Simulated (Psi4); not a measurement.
# GeH3S (SMILES [SH][GeH2]): UM06-L/def2-TZVP

What is the vertical doublet–quartet gap of GeH3S at UM06-L/def2-TZVP? 

The results are computed with Psi4 1.11.

6 further runs of the same task are left out: 3 that didn't finish, 3 set aside as unsound or not needed.

**1. The structure to begin with**

GeH3S has 5 atoms, charge 0, and is taken as a doublet. As SMILES, `[SH][GeH2]`. Geometry: relaxed at PBE0-D4/def2-TZVP. This is one conformer, not always the lowest.

Bond lengths: S1–Ge2 2.220 Å, S1–H3 1.343 Å, Ge2–H4 1.550 Å, Ge2–H5 1.545 Å. Angles: S1–Ge2–H4 109.5°, S1–Ge2–H5 104.6°, Ge2–S1–H3 94.4°, H4–Ge2–H5 110.8°.

**2. Energy and gradient at UM06-L/def2-TZVP**

Input file run.py:

```python
import numpy as np
from ase.calculators.psi4 import Psi4
from ase import Atoms

atoms = Atoms(['S', 'Ge', 'H', 'H', 'H'], positions=[
    [1.138600, -0.803200, 0.659500],
    [-0.389500, 0.679300, 0.030100],
    [0.246200, -1.778900, 0.894600],
    [-1.364100, 0.019600, -0.978800],
    [0.418600, 1.809400, -0.646900],
])
calc = Psi4(atoms=atoms, method='m06-l', basis='def2-TZVP', memory='1600MB', num_threads=1, charge=0, multiplicity=2, label='geh3s', reference='uks')
calc.psi4.set_options({'puream': True, 'e_convergence': 1e-09, 'd_convergence': 1e-08, 'scf_type': 'pk', 'dft_radial_points': 99, 'dft_spherical_points': 590, 'maxiter': 200})
atoms.calc = calc

forces = atoms.get_forces()
print(f'energy: {atoms.get_potential_energy():.6f} eV')
print('forces / eV A^-1')
print(np.round(forces, 5))
```

The run is started by

```bash
$ python run.py
```

geh3s.dat:

```text
[...]
  Running in c1 symmetry.
[...]
  Nuclear repulsion =  162.595028682439732
[...]
  Multiplicity = 2
[...]
  Nalpha       = 26
  Nbeta        = 25
[...]
    Number of basis functions: 103
[...]
   @UKS iter   1: -2475.02047001922938   -1.33715e+00   3.15654e-02 DIIS/ADIIS
[...]
   @UKS iter  15: -2476.92961502685102    0.00000e+00   6.60091e-09 DIIS
[...]
   @S^2 Observed:                7.519963840E-01
[...]
    Orbital Energies [Eh]
    ---------------------
    Alpha Occupied:
       1A   -398.068371     2A    -88.535498     3A    -49.668028
       4A    -44.089311     5A    -44.088207     6A    -44.087301
       7A     -7.897916     8A     -6.222196     9A     -5.808196
      10A     -5.805483    11A     -5.800884    12A     -4.346451
      13A     -4.343828    14A     -4.341463    15A     -1.135044
      16A     -1.133954    17A     -1.132052    18A     -1.131544
      19A     -1.130054    20A     -0.704884    21A     -0.506012
      22A     -0.391616    23A     -0.328594    24A     -0.311610
      25A     -0.264194    26A     -0.184741
    Alpha Virtual:
[...]
  @UKS Final Energy: -2476.92961502685102
   => Energetics <=
    Nuclear Repulsion Energy =            162.5950286824397324
    One-Electron Energy =               -3771.3046278051697300
    Two-Electron Energy =                1237.6243947848004154
    DFT Exchange-Correlation Energy =    -105.8444106889211156
    Empirical Dispersion Energy =           0.0000000000000000
    VV10 Nonlocal Energy =                  0.0000000000000000
    Total Energy =                      -2476.9296150268510246
[...]
 Multipole Moments:
 ------------------------------------------------------------------------------------
     Multipole            Electronic (a.u.)      Nuclear  (a.u.)        Total (a.u.)
 ------------------------------------------------------------------------------------
 L = 1.  Multiply by 2.5417464519 to convert [e a0] to [Debye]
 Dipole X            :         -3.8037638            3.4401093           -0.3636545
 Dipole Y            :          4.7895204           -4.8669008           -0.0773804
 Dipole Z            :         -0.4537512            0.4043580           -0.0493931
 Magnitude           :                                                    0.3750626
[...]
  -Total Gradient:
     Atom            X                  Y                   Z
    ------   -----------------  -----------------  -----------------
       1       -0.001135079825     0.003064875878    -0.000791265754
       2        0.002570897931    -0.001981177415    -0.002603513589
       3       -0.000941472263    -0.001337947128     0.000492660921
       4        0.000710070413     0.001027674476     0.001628837914
       5       -0.001176559270    -0.000760363788     0.001249069748
[...]
```

On the terminal:

```text
energy: -67400.687910 eV
forces / eV A^-1
[[ 0.05837 -0.1576   0.04069]
 [-0.1322   0.10188  0.13388]
 [ 0.04841  0.0688  -0.02533]
 [-0.03651 -0.05285 -0.08376]
 [ 0.0605   0.0391  -0.06423]]
```

It took 2.8 min on 1 thread of Intel Xeon at 2.50GHz (Skylake/Cascade Lake), shared host; peak memory 0.8 GiB.

**3. The quartet**

Input file calc.py:

```python
import psi4

psi4.set_memory('1600 MB')
psi4.set_num_threads(1)
psi4.set_output_file('run.log', False)

molecule = psi4.geometry("""
0 4
S
Ge 1 2.220144
H 1 1.342997 2 94.43897
H 2 1.550138 1 109.45543 3 -47.19354
H 2 1.545471 4 110.78333 3 136.36621
symmetry c1
""")

options = {'basis': 'def2-TZVP', 'reference': 'uks', 'puream': True, 'e_convergence': 1e-09, 'd_convergence': 1e-08, 'scf_type': 'pk', 'dft_radial_points': 99, 'dft_spherical_points': 590, 'maxiter': 200}
psi4.set_options(options)

E, wfn = psi4.gradient('m06-l', return_wfn=True)
psi4.oeprop(wfn, 'MULLIKEN_CHARGES', 'DIPOLE', 'WIBERG_LOWDIN_INDICES', title='M06-L')
print('gradient / Eh bohr^-1')
print(E.np.round(6))
print(f'energy = {wfn.energy():.10f} Eh')
```

The run is started by

```bash
$ python calc.py
```

run.log, cut to the lines that bear on the results:

```text
[...]
  Running in c1 symmetry.
[...]
  Nuclear repulsion =  162.595039815992408
[...]
  Multiplicity = 4
[...]
  Nalpha       = 27
  Nbeta        = 24
[...]
    Number of basis functions: 103
[...]
   @UKS iter   1: -2474.85463608042937   -1.17132e+00   3.14534e-02 ADIIS/DIIS
[...]
   @UKS iter  21: -2476.70816309006068   -3.63798e-12   4.27414e-09 DIIS
[...]
   @S^2 Observed:                3.757036604E+00
[...]
  @UKS Final Energy: -2476.70816309006068
   => Energetics <=
    Nuclear Repulsion Energy =            162.5950398159924077
    One-Electron Energy =               -3770.5033913406623469
    Two-Electron Energy =                1237.0395881139522771
    DFT Exchange-Correlation Energy =    -105.8393996793436003
    Empirical Dispersion Energy =           0.0000000000000000
    VV10 Nonlocal Energy =                  0.0000000000000000
    Total Energy =                      -2476.7081630900606797
[...]
  -Total Gradient:
     Atom            X                  Y                   Z
    ------   -----------------  -----------------  -----------------
       1        0.005284612750     0.061092936534     0.079055966297
       2       -0.002417727415    -0.007029440151    -0.059718543520
       3       -0.000800981910    -0.049163235972    -0.009442382419
       4       -0.003266469867    -0.006126889493    -0.010480075721
       5        0.001236191785     0.001230694872     0.000659442650
[...]
 Multipole Moments:
 ------------------------------------------------------------------------------------
     Multipole            Electronic (a.u.)      Nuclear  (a.u.)        Total (a.u.)
 ------------------------------------------------------------------------------------
 L = 1.  Multiply by 2.5417464519 to convert [e a0] to [Debye]
 Dipole X            :         -1.5423479            1.4323111           -0.1100368
 Dipole Y            :         -0.8641323            0.8797136            0.0155813
 Dipole Z            :          5.3999789           -5.7322917           -0.3323128
 Magnitude           :                                                    0.3504036
[...]
  Mulliken Charges: (a.u.)
   Center  Symbol    Alpha    Beta     Spin     Total
       1     S     8.77004  7.29551  1.47453 -0.06555
       2    GE    16.53931 15.39115  1.14816  0.06955
       3     H     0.59253  0.40022  0.19231  0.00725
[...]
```

Standard output:

```text
gradient / Eh bohr^-1
[[ 0.005285  0.061093  0.079056]
 [-0.002418 -0.007029 -0.059719]
 [-0.000801 -0.049163 -0.009442]
 [-0.003266 -0.006127 -0.01048 ]
 [ 0.001236  0.001231  0.000659]]
energy = -2476.7081630901 Eh
```

Wall time 3.5 min (1 thread of Intel Xeon at 2.50GHz (Skylake/Cascade Lake), shared host); peak memory 0.76 GiB.

**4. Outcome**

Level: UM06-L/def2-TZVP.

```
                                        quantity           value
                           doublet: total energy  -2476.92962 Eh
                          doublet: dipole moment          0.95 D
     doublet: HOMO energy (highest over α and β)        -5.03 eV
      doublet: LUMO energy (lowest over α and β)        -3.89 eV
                                   doublet: ⟨S²⟩           0.752
               doublet: largest force on an atom      0.214 eV/Å
                           quartet: total energy  -2476.70816 Eh
                          quartet: dipole moment          0.89 D
     quartet: HOMO energy (highest over α and β)        -1.31 eV
                                   quartet: ⟨S²⟩           3.757
               quartet: largest force on an atom      5.145 eV/Å
vertical energy of the quartet above the doublet        6.026 eV
```

At this shape the quartet lies 6.03 eV (581 kJ/mol) above the doublet.
